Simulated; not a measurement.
# Hf2O: one candidate structure

Where does Hf2O go from the start given, AlB2 type (P6/mmm, No. 191)?

Program: an electronic-structure code. Level of theory: DFT PBE, scalar-relativistic, plane waves, PAW. These are calculated values, not measurements.

**1. The system as given**

It takes space group P6/mmm (No. 191, hexagonal). Conventional cell: a = 3.604 Å, b = 3.604 Å, c = 3.891 Å, α = 90.00°, β = 90.00°, γ = 120.00°. Hf (site symmetry -6m2) is surrounded by 3 Hf at 2.08 Å and 6 O at 2.85 Å. O (site symmetry 6/mmm) is surrounded by 12 Hf at 2.85 Å.

Structure file:

```
CELL_PARAMETERS angstrom
3.60381 0.00000 0.00000
-1.80190 3.12099 0.00000
0.00000 0.00000 3.89115
ATOMIC_POSITIONS crystal
Hf 0.33333 0.66667 0.50000
Hf 0.66667 0.33333 0.50000
O 0.00000 0.00000 0.00000
```

**2. A first look at the start**

Input file input.yaml:

```yaml
crystal:
  lattice:
    - [3.6038056271, 0.0, 0.0]
    - [-1.8019028136, 3.1209872234, 0.0]
    - [0.0, 0.0, 3.8911522552]
  atoms:
    - { symbol: Hf, position: [0.3333333333, 0.6666666667, 0.5] }
    - { symbol: Hf, position: [0.6666666667, 0.3333333333, 0.5] }
    - { symbol: O, position: [0.0, 0.0, 0.0] }
basis:
  ecutwfc: 420
kpoints:
  mp_grid: { grid: [6, 6, 6] }
hamiltonian:
  xc: pbe
scf:
  occupations: { method: gaussian, width: 0.1 }
  lower_state_search: "off"
output:
  forces: true
  stress: true
  eigenvalues: true
```

Run with:

```console
dft run input.yaml --threads 1 --pin off --max-ram 2560MiB --backend cpu --events-out ev --progress --plain --runs-dir out
```

The program printed (excerpt; [...] marks lines left out):

```text
Warning: RAYON_NUM_THREADS=1 ignored (pool sized by the plan → 1); use --threads N
[...]
Pseudopotentials: kind: paw
Pseudopotential: Hf, paw, valence charge 26, recommended cutoff 420 eV (normal), Hf.paw
Pseudopotential: O, paw, valence charge 6, recommended cutoff 420 eV (normal), O.paw
Functional definition: PBE
[...]
Crystal: 3 atoms, lattice volume = 43.765 Å³
Basis set: ecut = 420 eV, 853 PW (Γ), exchange–correlation on 50×50×54 points (8 copies of the dense FFT grid, shifted against one another)
Bands: 35, of which v1, the nominal top of the filled ones, is band 29 counted from 1 (28 counted from 0)
Symmetry: 24 space group operations
Space group: P6/mmm (ITA 191), of the structure as read, at distance tolerance 3.5e-5 Å
[...]
SCF iter  10: F=-31996.088801 eV  HF=-31996.088801 eV  |F-HF|=2.33e-10  |Δ(HF+E_count)|=   2.22e-8  Δρ=3.29e-6  dr2=6.92e-9  ethr=1.05e-10  ⟨swp⟩=6.1  Hψ=4671  notcnv=0
[...]
SCF converged after 10 iterations
Free energy (F): -31996.088801 eV
[...]
E sigma→0 (E₀):  -31996.075933 eV
Entropy (-TS):   -0.025735 eV (-8.578 meV/atom)
Fermi energy:    21.307646 eV
[...]
--- Forces (eV/Å), atoms counted from 1 ---
  atom   1  Hf     0.00000000     0.00000000     0.00000000
  atom   2  Hf    -0.00000000    -0.00000000     0.00000000
  atom   3  O      0.00000000    -0.00000000     0.00000000
[...]
--- Stress (GPa, compression-positive) ---
      112.259151      -0.000000       0.000000
       -0.000000     112.259151       0.000000
        0.000000       0.000000     -15.364840
  P = ⅓ Tr σ = 69.7178 GPa (697.178 kbar)
--- Band table (eV; the first three rows and the last of 28) ---
[...]
```

Wall time 5.9 s (1 thread of Intel Xeon Platinum 8259CL at 2.50GHz (Skylake/Cascade Lake), shared host); peak memory 0.4 GiB.

Read-out: pressure 69.7 GPa, largest force 0.00 eV/Å, gap on this mesh none (metal). Stress or forces are large, so a loose relaxation on a coarse mesh comes first.

(Part 1 of 3 ends here.)
